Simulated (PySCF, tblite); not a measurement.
# C₅H₇NSSi: geometry, infrared bands and NMR shifts

What infrared bands and NMR shifts should C₅H₇NSSi (`C=CC(=S)C[SiH2]C#N`) show?

The runs use tblite 0.8.0 and PySCF 2.14.0, with density-fitted response routines of our own; the level of theory stands in each step. All values are computed, except where a source is named. Atoms are numbered from 0 throughout.

## 1. Starting geometry

15 atoms, charge 0, multiplicity 1; geometry from: force field or distance geometry start.

Bonds of the start (Å): C0–C1 1.34, C1–C2 1.52, C2–S3 1.69, C2–C4 1.52, C4–Si5 1.87, Si5–C6 1.88, C6–N7 1.16, C0–H8 1.09, C0–H9 1.08, C1–H10 1.08, C4–H11 1.09, C4–H12 1.10, Si5–H13 1.49, Si5–H14 1.49.

## 2. Relaxing the molecule with GFN2-xTB

Job settings and geometry (Å):

```
{"job": {"kind": "relax", "xc": "GFN2-xTB", "basis": "xTB"}, "charge": 0, "multiplicity": 1}
C     -1.436100     1.510800    -0.391300
C     -1.517300     0.270400    -0.878200
C     -0.914800    -0.955700    -0.221500
S     -1.142800    -2.474600    -0.924200
C     -0.120200    -0.840700     1.072000
Si     1.720300    -0.600600     0.832100
C      2.112900     1.000100    -0.074900
N      2.331100     2.002900    -0.615700
H     -1.899200     2.324700    -0.945100
H     -0.953700     1.791400     0.535600
H     -2.041600     0.096900    -1.809200
H     -0.521000    -0.027600     1.679800
H     -0.280400    -1.742200     1.676700
H      2.308900    -1.771800     0.120900
H      2.349500    -0.576000     2.187200
```

On the command line:

```sh
$ OMP_NUM_THREADS=1 python probes_run.py task.json out
```

One launch serves the whole session: the jobs run in the order shown.

The log of the run:

```text
step      E/eV     max force
  0    -600.17140    1.949
  1    -600.24552    5.167
  2    -600.32957    1.661
  3    -600.37911    0.672
  4    -600.39557    0.380
  5    -600.41719    0.863
  6    -600.42841    0.378
  7    -600.43512    0.173
  8    -600.43917    0.208
  9    -600.44132    0.135
 10    -600.44280    0.107
 11    -600.44444    0.124
 12    -600.44626    0.180
 13    -600.44787    0.134
 14    -600.44897    0.081
 15    -600.44971    0.065
 16    -600.45033    0.090
 17    -600.45101    0.086
 18    -600.45182    0.075
 19    -600.45275    0.080
 20    -600.45371    0.105
 21    -600.45460    0.088
 22    -600.45543    0.078
 23    -600.45634    0.081
 24    -600.45736    0.108
 25    -600.45832    0.105
 26    -600.45906    0.075
 27    -600.45962    0.061
 28    -600.46017    0.073
 29    -600.46071    0.076
 30    -600.46112    0.047
 31    -600.46138    0.041
 32    -600.46156    0.049
 33    -600.46176    0.058
 34    -600.46195    0.045
 35    -600.46213    0.030
 36    -600.46228    0.028
 37    -600.46243    0.041
 38    -600.46257    0.041
 39    -600.46268    0.025
 40    -600.46276    0.027
 41    -600.46284    0.027
 42    -600.46297    0.040
 43    -600.46319    0.056
 44    -600.46344    0.052
 45    -600.46366    0.031
 46    -600.46382    0.030
 47    -600.46397    0.041
 48    -600.46412    0.038
 49    -600.46424    0.028
 50    -600.46432    0.023
 51    -600.46438    0.023
 52    -600.46445    0.028
 53    -600.46450    0.021
 54    -600.46453    0.012
 55    -600.46456    0.014
 56    -600.46459    0.022
 57    -600.46466    0.030
 58    -600.46474    0.031
 59    -600.46482    0.021
 60    -600.46490    0.025
 61    -600.46500    0.030
 62    -600.46515    0.044
 63    -600.46532    0.044
 64    -600.46543    0.023
 65    -600.46547    0.013
 66    -600.46550    0.018
 67    -600.46553    0.021
 68    -600.46556    0.016
 69    -600.46558    0.012
 70    -600.46559    0.012
 71    -600.46560    0.013
 72    -600.46563    0.017
 73    -600.46565    0.015
 74    -600.46567    0.012
 75    -600.46568    0.011
 76    -600.46569    0.007
```

Hardware: 1 thread of Arm Neoverse N1, shared host.

Relaxation path: (not every step is listed)

```csv
step,energy from step 0 (eV),largest force (eV/Å)
0,0.0000,1.9489
1,-0.0741,5.1670
2,-0.1582,1.6615
3,-0.2077,0.6719
4,-0.2242,0.3797
5,-0.2458,0.8631
6,-0.2570,0.3781
7,-0.2637,0.1729
8,-0.2678,0.2076
14,-0.2776,0.0806
20,-0.2823,0.1051
26,-0.2877,0.0748
32,-0.2902,0.0495
38,-0.2912,0.0414
44,-0.2920,0.0515
50,-0.2929,0.0233
56,-0.2932,0.0222
62,-0.2938,0.0441
68,-0.2942,0.0162
71,-0.2942,0.0135
72,-0.2942,0.0173
73,-0.2943,0.0148
74,-0.2943,0.0124
75,-0.2943,0.0114
76,-0.2943,0.0073
```

Bond lengths before and after, largest changes first:

```csv
bond,before (Å),after (Å),change (Å)
C1–C2,1.516,1.443,-0.072
C4–Si5,1.872,1.923,+0.051
C2–S3,1.689,1.645,-0.044
C2–C4,1.522,1.479,-0.044
Si5–H13,1.491,1.459,-0.032
Si5–H14,1.494,1.463,-0.031
C6–N7,1.160,1.145,-0.015
Si5–C6,1.881,1.869,-0.013
```

The final coordinates are the input of the step that follows.

## 3. Infrared spectrum with GFN2-xTB

Job settings and geometry (Å):

```
{"job": {"kind": "ir", "xc": "GFN2-xTB", "basis": "xTB"}, "charge": 0, "multiplicity": 1}
C     -1.302551     1.493619    -0.406937
C     -1.416490     0.236062    -0.833988
C     -0.916420    -0.942689    -0.167761
S     -1.107430    -2.404624    -0.896821
C     -0.196443    -0.850527     1.120459
Si     1.691280    -0.629797     0.828976
C      1.919115     1.001201    -0.054249
N      2.071441     2.001463    -0.591099
H     -1.698011     2.311036    -0.984193
H     -0.809029     1.762558     0.511213
H     -1.922100     0.033817    -1.769278
H     -0.576078    -0.034126     1.734765
H     -0.321727    -1.782780     1.672021
H      2.219591    -1.672667    -0.044245
H      2.360439    -0.514555     2.125362
```

The log of the run:

```text
mode    cm-1     km/mol
  1      22.7      5.73
  2      57.9      3.77
  3      89.1      3.41
  4     116.8      0.09
  5     142.9      6.89
  6     261.6      6.66
  7     277.6      1.64
  8     324.5      1.51
  9     363.0      4.82
 10     403.7      5.97
 11     456.4      6.21
 12     479.6     43.47
 13     558.3     13.64
 14     605.5     18.33
 15     640.6     18.48
 16     675.3    138.30
 17     729.7     60.87
 18     736.7    252.22
 19     783.6     40.46
 20     804.6     88.13
 21     897.2     12.92
 22    1000.2     28.16
 23    1002.1     14.34
 24    1046.2     58.10
 25    1164.7     94.51
 26    1202.6     65.92
 27    1263.3     53.49
 28    1308.5      9.94
 29    1403.3      8.69
 30    1449.7      3.71
 31    1632.0     13.91
 32    2272.1    277.54
 33    2312.5    182.85
 34    2353.2     19.67
 35    2981.9     14.88
 36    2990.7      8.49
 37    3068.7      9.45
 38    3113.9     10.02
 39    3139.5     20.34
```

The strongest bands and the atoms that carry them (share of the mass-weighted mode):

```csv
cm⁻¹,km/mol,atoms
675,138.3,"H14 22 %, H13 20 %, C2 13 %"
730,60.9,"C4 24 %, H13 16 %, C2 12 %, H11 11 %"
737,252.2,"H14 38 %, H13 33 %, Si5 11 %"
805,88.1,"C4 24 %, H11 22 %, H12 22 %"
1165,94.5,"H12 42 %, H11 31 %, C4 20 %"
1203,65.9,"C2 43 %, H11 15 %, H10 11 %"
2272,277.5,H14 97 %
2312,182.8,H13 97 %
```

## 4. Shielding tensors: PBE0/pcSseg-1

Settings changed since step 3:

```diff
@@ -1,2 +1,2 @@
-{"job": {"kind": "ir", "xc": "GFN2-xTB", "basis": "xTB"}, "charge": 0, "multiplicity": 1}
+{"job": {"kind": "nmr", "xc": "PBE0", "basis": "pcSseg-1"}, "charge": 0, "multiplicity": 1}
 C     -1.302551     1.493619    -0.406937
```

Level: GIAO PBE0/pcSseg-1 NMR shielding, non-relativistic, gas phase.

The log of the run:

```text
coarse grid: 14080 points
cycle   1  E = -936.3962794608  dE =  9.080e-01  |g| = 4.871e-01  |ddm| = 3.754e+00
cycle   2  E = -936.2452029260  dE =  1.511e-01  |g| = 9.399e-01  |ddm| = 1.349e+00
cycle   3  E = -936.4590376728  dE = -2.138e-01  |g| = 1.737e-01  |ddm| = 8.776e-01
cycle   4  E = -936.4659167896  dE = -6.879e-03  |g| = 3.929e-02  |ddm| = 1.616e-01
cycle   5  E = -936.4661850356  dE = -2.682e-04  |g| = 1.717e-02  |ddm| = 3.401e-02
cycle   6  E = -936.4662513715  dE = -6.634e-05  |g| = 5.605e-03  |ddm| = 2.267e-02
cycle   7  E = -936.4662604747  dE = -9.103e-06  |g| = 1.774e-03  |ddm| = 8.585e-03
final grid: 128312 points
cycle   8  E = -936.5147687453  dE = -1.015e-05  |g| = 1.173e-02  |ddm| = 3.094e-02
cycle   9  E = -936.5146485686  dE =  1.202e-04  |g| = 2.317e-02  |ddm| = 3.892e-02
cycle  10  E = -936.5148058842  dE = -1.573e-04  |g| = 2.082e-03  |ddm| = 2.928e-02
cycle  11  E = -936.5148070134  dE = -1.129e-06  |g| = 3.048e-04  |ddm| = 2.194e-03
cycle  12  E = -936.5148070295  dE = -1.615e-08  |g| = 1.824e-04  |ddm| = 4.197e-04
cycle  13  E = -936.5148070361  dE = -6.611e-09  |g| = 7.381e-05  |ddm| = 1.510e-04
cycle  14  E = -936.5148070373  dE = -1.191e-09  |g| = 1.945e-05  |ddm| = 7.161e-05
cycle  15  E = -936.5148070374  dE = -7.731e-11  |g| = 7.666e-06  |ddm| = 2.412e-05
converged SCF energy = -936.5148070374

GIAO shielding tensors (ppm)
atom      isotropic    diamagn.    paramagn.     s11        s22        s33       span
  0 C       55.068     259.474    -204.406    -54.244     50.743    168.706    222.949
  1 C       35.549     253.641    -218.092    -67.437     45.175    128.909    196.346
  2 C      -66.620     259.864    -326.484   -227.861   -118.970    146.971    374.832
  3 S     -581.920    1057.507   -1639.427  -1931.477   -340.196    525.912   2457.389
  4 C      148.952     254.982    -106.030    117.290    148.639    180.927     63.636
  5 Si     403.989     879.203    -475.214    354.672    404.756    452.539     97.867
  6 C       61.596     263.785    -202.189    -56.352    -44.831    285.971    342.323
  7 N     -104.293     337.712    -442.005   -301.609   -296.391    285.120    586.729
  8 H       25.328      30.246      -4.918     23.531     25.003     27.450      3.919
  9 H       25.422      35.174      -9.753     22.466     25.862     27.937      5.472
 10 H       24.372      32.174      -7.802     21.326     22.310     29.481      8.156
 11 H       27.891      32.683      -4.793     24.945     27.447     31.280      6.335
 12 H       28.277      30.732      -2.455     24.367     27.606     32.857      8.490
 13 H       27.354      27.956      -0.602     24.101     25.775     32.185      8.084
 14 H       27.041      27.303      -0.262     23.616     25.193     32.314      8.698
```

Wall time 44 s (1 thread of Arm Neoverse N1, shared host); peak memory 0.84 GiB.

The references, computed at this level on geometries of the same kind, shield at (ppm): ¹H TMS 31.72, ¹³C TMS 186.9, ²⁹Si TMS 349.2, ¹⁵N NH3 267.7, ³³S CS2 504. Their shielding less the atom's gives the shift. The references are single molecules in the gas phase, so shifts against H2O, NH3 or PH3 are not on the usual liquid scales. Atoms listed in one row are averaged.

```csv
atoms,environment,σ (ppm),δ (ppm),δ scaled to CDCl3
C2,thiocarbonyl carbon,-66.6,253.5,241.1
C1,alkene CH,35.5,151.4,145.8
C0,terminal =CH2 carbon,55.1,131.9,126.8
C6,nitrile carbon,61.6,125.3,120.4
C4,sp3 CH2 bonded to Si,149.0,38.0,35.1
H10,hydrogen on an alkene CH,24.37,7.34,7.03
H8,hydrogen on a terminal =CH2 carbon,25.33,6.39,6.13
H9,hydrogen on a terminal =CH2 carbon,25.42,6.30,6.04
"H13, H14",hydrogen on a silicon bonded to 2 C,27.20,4.52,–
"H11, H12",hydrogen on an sp3 CH2 bonded to Si,28.08,3.63,3.53
S3,thione sulfur,-582,1086,–
Si5,"silicon bonded to 2 C, 2 H",404.0,-54.8,–
N7,nitrile nitrogen,-104.3,372.0,–
```

The scaled column applies a straight-line fit of computed shieldings to shifts measured in CDCl3, with fitted terms for each Cl, Br or S neighbour (root-mean-square error 0.16 ppm for H, 1.9 ppm for C).

The run also stored atomic charges by several schemes (e):

```csv
atoms,Mulliken,IAO,Hirshfeld,ESP fit
C0,-0.08,-0.25,-0.05,-0.38
C1,-0.07,-0.15,-0.05,0.06
C2,-0.37,-0.04,0.04,0.02
S3,-0.06,-0.11,-0.13,-0.22
C4,-0.42,-0.54,-0.15,-0.23
Si5,0.74,0.78,0.40,0.30
C6,-0.20,-0.16,-0.03,0.22
N7,-0.20,-0.19,-0.19,-0.39
```

Mayer bond orders: C0–C1 1.85, C1–C2 1.08, C2–S3 1.79, C2–C4 1.03, C4–Si5 0.88, Si5–C6 0.82, C6–N7 2.92.

## 5. Results

| quantity | value |
| --- | --- |
| strongest infrared band | 2272 cm⁻¹, 278 km/mol |
| zero-point energy (GFN2-xTB) | 63.1 kcal/mol |
| ¹³C shifts against TMS (PBE0/pcSseg-1) | 253.5, 151.4, 131.9, 125.3, 38.0 ppm |
| ¹H shifts against TMS (PBE0/pcSseg-1) | 7.34, 6.39, 6.30, 4.52, 3.63 ppm |
| ³³S shifts against CS2 (PBE0/pcSseg-1) | 1086 ppm |
| ²⁹Si shifts against TMS (PBE0/pcSseg-1) | -54.8 ppm |
| ¹⁵N shifts against NH3 (PBE0/pcSseg-1) | 372.0 ppm |

In words: Over 76 steps the energy fell by 0.294 eV; of the bonds of the start, C1–C2 changed most, 1.516 to 1.443 Å. All 39 modes are real, so the xTB geometry is a minimum. The strongest single mode, at 2272 cm⁻¹, moves mainly H14. GFN2-xTB is a fitted tight-binding method: band positions and strengths are rough. Its intensities can rank the bands wrongly. C2 (thiocarbonyl carbon) lies farthest downfield among carbon, at 253.5 ppm; the small n→π* gap of C=S deshields it strongly. The most deshielded hydrogen is H10 (hydrogen on an alkene CH), at 7.34 ppm: a vinylic proton, deshielded by the sp2 carbon and the C=C anisotropy. At PBE0/pcSseg-1: Shielding is most anisotropic at S3 (span 2457 ppm, paramagnetic term -1639 ppm).
